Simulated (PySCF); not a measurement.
**C4H7O2P: runs on many settings**

Aim: see how C4H7O2P (`CO/C=P/C(C)=O`) answers to the choice of functional, basis, grid and SCF options, and what happens with inputs that are wrong on purpose.

The runs use PySCF 2.14.0, with density-fitted response routines of our own; the level of theory stands in each step. All values are computed, except where a source is named. Atoms are numbered from 0 throughout.

### Step 1. The molecule as given

14 atoms, charge 0, multiplicity 1; geometry from: GFN2-xTB.

Bonds of the start (Å): C0–O1 1.41, O1–C2 1.33, C2–P3 1.69, P3–C4 1.87, C4–C5 1.50, C4–O6 1.21, C0–H7 1.09, C0–H8 1.09, C0–H9 1.09, C2–H10 1.09, C5–H11 1.09, C5–H12 1.09, C5–H13 1.09.

### Step 2. Excited states and response: BHandHLYP/def2-SVP

What the job is given:

```
{"job": {"kind": "uv", "xc": "BHandHLYP", "basis": "def2-SVP", "nstates": 3, "ntriplets": 2, "tda": true, "scf": {"max_cycle": 8}}, "charge": 0, "multiplicity": 1}
C      3.047460     0.548332    -0.704259
O      1.733538     0.879176    -1.102752
C      0.741732     0.321467    -0.406953
P     -0.879156     0.622904    -0.769159
C     -1.571008    -0.465491     0.579791
C     -3.070142    -0.479762     0.610220
O     -0.872530    -1.087140     1.342208
H      3.717118     1.087900    -1.371502
H      3.225612    -0.527239    -0.796224
H      3.232886     0.855677     0.329288
H      1.002233    -0.345448     0.415499
H     -3.429831     0.538205     0.752668
H     -3.437855    -1.121929     1.407323
H     -3.440734    -0.827125    -0.353116
```

With the program's defaults for keys left out, this is: TDA BHandHLYP/def2-SVP, vertical, gas phase, core orbitals frozen in the response.

Run with:

```
$ OMP_NUM_THREADS=1 python probes_run.py task.json out
```

One launch serves the whole session: the jobs run in the order shown.

What it wrote:

```text
final grid: 116784 points
cycle   1  E = -647.7147602753  dE =  1.082e+00  |g| = 8.409e-01  |ddm| = 3.851e+00
cycle   2  E = -647.5566732135  dE =  1.581e-01  |g| = 1.269e+00  |ddm| = 1.780e+00
cycle   3  E = -647.8635847232  dE = -3.069e-01  |g| = 1.129e-01  |ddm| = 1.195e+00
cycle   4  E = -647.8657875911  dE = -2.203e-03  |g| = 6.910e-02  |ddm| = 1.777e-01
cycle   5  E = -647.8669536805  dE = -1.166e-03  |g| = 1.399e-02  |ddm| = 8.015e-02
cycle   6  E = -647.8670115536  dE = -5.787e-05  |g| = 4.952e-03  |ddm| = 2.142e-02
cycle   7  E = -647.8670202574  dE = -8.704e-06  |g| = 2.498e-03  |ddm| = 8.364e-03
cycle   8  E = -647.8670221221  dE = -1.865e-06  |g| = 8.072e-04  |ddm| = 4.808e-03
SCF not converged, last energy = -647.8670221221
```

Run time: 9.8 s. Hardware: 1 thread of Intel Xeon at 2.70GHz, shared host; peak memory 0.59 GiB.

**What went wrong.** The cap of 8 cycles ended the SCF at a gradient of 8.1e-04. Cure: raise the cap. Numbers printed on the way are no properties of the molecule.

### Step 3. Indirect couplings: HCTH407/aug-pcSseg-1

Settings changed since step 2:

```diff
@@ -1,2 +1,2 @@
-{"job": {"kind": "uv", "xc": "BHandHLYP", "basis": "def2-SVP", "nstates": 3, "ntriplets": 2, "tda": true, "scf": {"max_cycle": 8}}, "charge": 0, "multiplicity": 1}
+{"job": {"kind": "j", "xc": "HCTH407", "basis": "aug-pcSseg-1", "scf": {"guess": "random", "max_cycle": 70}}, "charge": 0, "multiplicity": 1}
 C      3.047460     0.548332    -0.704259
```

With the program's defaults for keys left out, this is: HCTH407/aug-pcSseg-1 indirect spin-spin coupling, non-relativistic, gas phase.

What it wrote:

```text
start from random orthonormal orbitals
final grid: 116784 points
cycle   1  E = -537.0878457619  dE = -4.160e+02  |g| = 2.980e+01  |ddm| = 1.671e+04
cycle   2  E = -383.6109947276  dE =  1.535e+02  |g| = 1.670e+01  |ddm| = 4.739e+02
cycle   3  E = -529.9651814483  dE = -1.464e+02  |g| = 1.938e+01  |ddm| = 4.732e+02
cycle   4  E = -596.3897216248  dE = -6.642e+01  |g| = 1.420e+01  |ddm| = 5.744e+01
cycle   5  E = -627.8474163051  dE = -3.146e+01  |g| = 7.559e+00  |ddm| = 2.191e+01
cycle   6  E = -579.4783990082  dE =  4.837e+01  |g| = 1.117e+01  |ddm| = 4.950e+01
cycle   7  E = -633.7089440088  dE = -5.423e+01  |g| = 6.912e+00  |ddm| = 4.722e+01
cycle   8  E = -626.0115880741  dE =  7.697e+00  |g| = 7.522e+00  |ddm| = 2.158e+01
cycle   9  E = -646.4590295167  dE = -2.045e+01  |g| = 2.894e+00  |ddm| = 1.238e+01
cycle  10  E = -646.7700889503  dE = -3.111e-01  |g| = 2.632e+00  |ddm| = 5.905e+00
cycle  11  E = -647.9601700475  dE = -1.190e+00  |g| = 1.203e+00  |ddm| = 4.245e+00
cycle  12  E = -648.2559825863  dE = -2.958e-01  |g| = 5.963e-01  |ddm| = 2.292e+00
cycle  13  E = -648.3395366306  dE = -8.355e-02  |g| = 3.010e-01  |ddm| = 1.105e+00
cycle  14  E = -648.3589036477  dE = -1.937e-02  |g| = 7.279e-02  |ddm| = 3.632e-01
cycle  15  E = -648.3601300513  dE = -1.226e-03  |g| = 3.484e-02  |ddm| = 1.803e-01
cycle  16  E = -648.3601542205  dE = -2.417e-05  |g| = 3.153e-02  |ddm| = 8.047e-02
cycle  17  E = -648.3604258635  dE = -2.716e-04  |g| = 3.749e-03  |ddm| = 3.836e-02
cycle  18  E = -648.3604293425  dE = -3.479e-06  |g| = 1.250e-03  |ddm| = 1.040e-02
cycle  19  E = -648.3604297298  dE = -3.874e-07  |g| = 4.416e-04  |ddm| = 2.349e-03
cycle  20  E = -648.3604297684  dE = -3.857e-08  |g| = 1.361e-04  |ddm| = 6.549e-04
cycle  21  E = -648.3604297709  dE = -2.520e-09  |g| = 9.975e-05  |ddm| = 4.129e-04
cycle  22  E = -648.3604297739  dE = -2.932e-09  |g| = 2.512e-05  |ddm| = 1.794e-04
cycle  23  E = -648.3604297740  dE = -1.485e-10  |g| = 7.140e-06  |ddm| = 5.493e-05
converged SCF energy = -648.3604297740

Indirect spin-spin couplings (Hz)
  i      j    bonds     total        FC       PSO       DSO        SD
  0 C    1 O    1     12.301    13.328    -0.915    -0.111         -
  0 C    2 C    2     -3.053    -2.649    -0.359    -0.045         -
  0 C    3 P    3      2.571     2.428     0.147    -0.131     0.127
  0 C    5 C    5      0.602     0.608     0.043    -0.048         -
  0 C    7 H    1    142.617   141.644     0.280     0.694         -
  0 C    8 H    1    144.472   143.462     0.278     0.733         -
  0 C    9 H    1    144.448   143.437     0.277     0.733         -
  0 C   10 H    3      7.349     7.331    -0.113     0.132         -
  1 O    2 C    1     18.846    10.752     8.233    -0.139         -
  1 O    3 P    2    -48.736   -45.407     7.391     0.012   -10.733
  1 O    4 C    3     -5.062    -4.582    -0.511     0.031         -
  1 O    5 C    4     -2.127    -1.988    -0.173     0.033         -
  1 O    7 H    2     -8.773    -8.263    -0.582     0.073         -
  1 O    8 H    2      0.543     1.020    -0.619     0.142         -
  1 O    9 H    2      0.560     1.037    -0.619     0.142         -
  1 O   10 H    2      0.945     0.149     0.618     0.179         -
  1 O   12 H    5     -0.836    -0.855    -0.114     0.132         -
  2 C    3 P    1     22.447    51.540   -43.250     0.254    13.903
  2 C    4 C    2     -3.968    -3.818    -0.222     0.072         -
  2 C    5 C    3      0.942     0.919     0.085    -0.062         -
  2 C    6 O    3     -4.784    -5.577     0.830    -0.037         -
  2 C    7 H    3      9.069     9.229     0.442    -0.601         -
  2 C    8 H    3      1.252     1.357    -0.102    -0.004         -
  2 C    9 H    3      1.284     1.390    -0.103    -0.002         -
  2 C   10 H    1    170.364   169.883    -0.770     1.252         -
  2 C   11 H    4      0.887     1.078     0.038    -0.229         -
  2 C   12 H    4      3.179     3.292     0.146    -0.259         -
  2 C   13 H    4      0.889     1.080     0.038    -0.230         -
  3 P    4 C    1    -48.772   -41.741   -10.950     0.294     3.625
  3 P    5 C    2     62.528    63.480    -0.521     0.008    -0.439
  3 P    6 O    2      6.986     0.675     6.876     0.046    -0.611
  3 P    7 H    4     -0.708    -0.177     0.198    -0.466    -0.262
  3 P    8 H    4      1.113     1.410     0.265    -0.367    -0.195
  3 P    9 H    4      1.101     1.400     0.265    -0.368    -0.196
  3 P   10 H    2    -20.579    -9.256    -9.298    -0.372    -1.652
  3 P   11 H    3     -1.488    -1.087    -0.388     0.110    -0.123
  3 P   12 H    3     26.809    26.834     0.128    -0.579     0.427
  3 P   13 H    3     -1.380    -0.979    -0.388     0.109    -0.122
  4 C    5 C    1     54.936    56.707    -2.034     0.263         -
  4 C    6 O    1     12.196    -5.797    18.089    -0.096         -
  4 C    8 H    5     -0.241    -0.192     0.050    -0.100         -
  4 C    9 H    5     -0.241    -0.191     0.050    -0.099         -
  4 C   10 H    3      4.745     5.082    -0.592     0.254         -
  4 C   11 H    2     -5.173    -5.086    -0.175     0.088         -
  4 C   12 H    2     -6.964    -6.609    -0.319    -0.035         -
  4 C   13 H    2     -5.169    -5.081    -0.174     0.086         -
  5 C    6 O    2     -0.396    -2.301     1.865     0.040         -
  5 C    8 H    6     -0.153    -0.124     0.119    -0.148         -
  5 C    9 H    6     -0.153    -0.124     0.119    -0.148         -
  5 C   11 H    1    135.120   133.089     1.327     0.704         -
  5 C   12 H    1    140.324   138.564     1.081     0.678         -
  5 C   13 H    1    135.115   133.085     1.326     0.704         -
  6 O    8 H    6     -0.176    -0.205     0.039    -0.010         -
  6 O    9 H    6     -0.175    -0.204     0.039    -0.010         -
  6 O   10 H    4      0.938     1.280    -0.006    -0.336         -
  6 O   11 H    3     -2.642    -3.151     0.256     0.254         -
  6 O   12 H    3     -1.102    -1.720     0.596     0.023         -
  6 O   13 H    3     -2.640    -3.150     0.257     0.254         -
  7 H    8 H    2    -12.637   -12.404     2.476    -2.709         -
  7 H    9 H    2    -12.669   -12.437     2.476    -2.708         -
  7 H   10 H    4     -0.477    -0.300     1.708    -1.885         -
  8 H    9 H    2    -11.019   -10.835     2.371    -2.556         -
 10 H   11 H    5     -0.512    -0.276     0.714    -0.950         -
 10 H   12 H    5     -0.179    -0.032     0.719    -0.865         -
 10 H   13 H    5     -0.512    -0.275     0.716    -0.953         -
 11 H   12 H    2    -13.059   -13.050     2.689    -2.699         -
 11 H   13 H    2    -16.938   -17.040     2.521    -2.419         -
 12 H   13 H    2    -13.047   -13.037     2.692    -2.703         -
```

It took 2.5 min on 1 thread of Intel Xeon at 2.70GHz, shared host; peak memory 0.7 GiB.

Despite a poor start guess, the SCF converged in 23 cycles.

The basis is not made for couplings: without tight functions at the nuclei these values are rough.

A choice of the couplings up to four bonds, sorted by the number of bonds, with means over like pairs; isotopes 13C, 1H, 17O, 31P:

```
   pair  bonds  J (Hz)  Fermi contact (Hz)  dihedral (°)
 C2–H10      1   170.4               169.9             –
  C0–H7      1   143.8               142.8             –
 C5–H11      1   136.9               134.9             –
  C4–C5      1    54.9                56.7             –
  P3–C4      1   -48.8               -41.7             –
  C2–P3      1    22.4                51.5             –
  O1–C2      1    18.8                10.8             –
  C0–O1      1    12.3                13.3             –
  C4–O6      1    12.2                -5.8             –
  P3–C5      2    62.5                63.5             –
  O1–P3      2   -48.7               -45.4             –
 P3–H10      2   -20.6                -9.3             –
H11–H12      2   -14.3               -14.4             –
  H7–H8      2   -12.1               -11.9             –
  P3–O6      2     7.0                 0.7             –
 C4–H11      2    -5.8                -5.6             –
  C2–C4      2    -4.0                -3.8             –
  C0–C2      2    -3.1                -2.6             –
 P3–H11      3     8.0                 8.3             –
 C0–H10      3     7.3                 7.3             0
  O1–C4      3    -5.1                -4.6           180
  C2–O6      3    -4.8                -5.6             0
 C4–H10      3     4.7                 5.1             0
  C2–H7      3     3.9                 4.0             –
  C0–P3      3     2.6                 2.4          -180
 O6–H11      3    -2.1                -2.7             –
  O1–C5      4    -2.1                -2.0             –
 C2–H11      4     1.7                 1.8             –
```

The spin-dipole term was solved for some atoms only; pairs without it lack that part.

The response was solved for the nuclei of C, H, P alone, so couplings that need other nuclei can be missing.

Quadrupole couplings from the field gradients of the same density:

```
atom  isotope  eQq/h (MHz)     η
  O1      17O        -10.3  0.42
  O6      17O         10.2  0.27
```

### Step 4. Ultraviolet spectrum: CAM-B3LYP/6-31G

Settings changed since step 3:

```diff
@@ -1,2 +1,2 @@
-{"job": {"kind": "j", "xc": "HCTH407", "basis": "aug-pcSseg-1", "scf": {"guess": "random", "max_cycle": 70}}, "charge": 0, "multiplicity": 1}
+{"job": {"kind": "uv", "xc": "CAM-B3LYP", "basis": "6-31G", "nstates": 1, "ntriplets": 2, "tda": false, "scf": {"diis": false, "max_cycle": 53}}, "charge": 0, "multiplicity": 1}
 C      3.047460     0.548332    -0.704259
```

With the program's defaults for keys left out, this is: TDDFT CAM-B3LYP/6-31G, vertical, gas phase, core orbitals frozen in the response.

What it wrote:

```text
final grid: 116784 points
cycle   1  E = -647.9044716044  dE =  1.257e+00  |g| = 9.072e-01  |ddm| = 3.659e+00
cycle   2  E = -647.5949342630  dE =  3.095e-01  |g| = 1.602e+00  |ddm| = 2.108e+00
cycle   3  E = -647.1777684196  dE =  4.172e-01  |g| = 2.146e+00  |ddm| = 2.698e+00
cycle   4  E = -643.5262090405  dE =  3.652e+00  |g| = 3.609e+00  |ddm| = 4.551e+00
cycle   5  E = -633.8983107056  dE =  9.628e+00  |g| = 5.692e+00  |ddm| = 1.031e+01
cycle   6  E = -613.4240682279  dE =  2.047e+01  |g| = 6.062e+00  |ddm| = 2.050e+01
cycle   7  E = -518.4483830528  dE =  9.498e+01  |g| = 6.986e+00  |ddm| = 6.695e+01
cycle   8  E = -459.3603234771  dE =  5.909e+01  |g| = 7.160e+00  |ddm| = 7.661e+01
cycle   9  E = -466.4004207512  dE = -7.040e+00  |g| = 7.210e+00  |ddm| = 6.326e+01
cycle  10  E = -407.9335465956  dE =  5.847e+01  |g| = 6.511e+00  |ddm| = 7.668e+01
[... 33 cycles left out ...]
cycle  44  E = -407.9461817607  dE =  5.628e+01  |g| = 6.523e+00  |ddm| = 7.812e+01
cycle  45  E = -464.2246025805  dE = -5.628e+01  |g| = 7.066e+00  |ddm| = 7.812e+01
cycle  46  E = -407.9461817607  dE =  5.628e+01  |g| = 6.523e+00  |ddm| = 7.812e+01
cycle  47  E = -464.2246025805  dE = -5.628e+01  |g| = 7.066e+00  |ddm| = 7.812e+01
cycle  48  E = -407.9461817607  dE =  5.628e+01  |g| = 6.523e+00  |ddm| = 7.812e+01
cycle  49  E = -464.2246025805  dE = -5.628e+01  |g| = 7.066e+00  |ddm| = 7.812e+01
cycle  50  E = -407.9461817607  dE =  5.628e+01  |g| = 6.523e+00  |ddm| = 7.812e+01
cycle  51  E = -464.2246025805  dE = -5.628e+01  |g| = 7.066e+00  |ddm| = 7.812e+01
cycle  52  E = -407.9461817607  dE =  5.628e+01  |g| = 6.523e+00  |ddm| = 7.812e+01
cycle  53  E = -464.2246025805  dE = -5.628e+01  |g| = 7.066e+00  |ddm| = 7.812e+01
SCF not converged, last energy = -464.2246025805
```

Wall time 30 s (1 thread of Intel Xeon at 2.70GHz, shared host); peak memory 0.49 GiB.

Why it failed: The SCF swings between two densities 56.28 Eh apart: plain iteration without DIIS overshoots. The remedy is to turn DIIS on. Numbers printed on the way are no properties of the molecule.

(Part 1 of 2 ends here.)
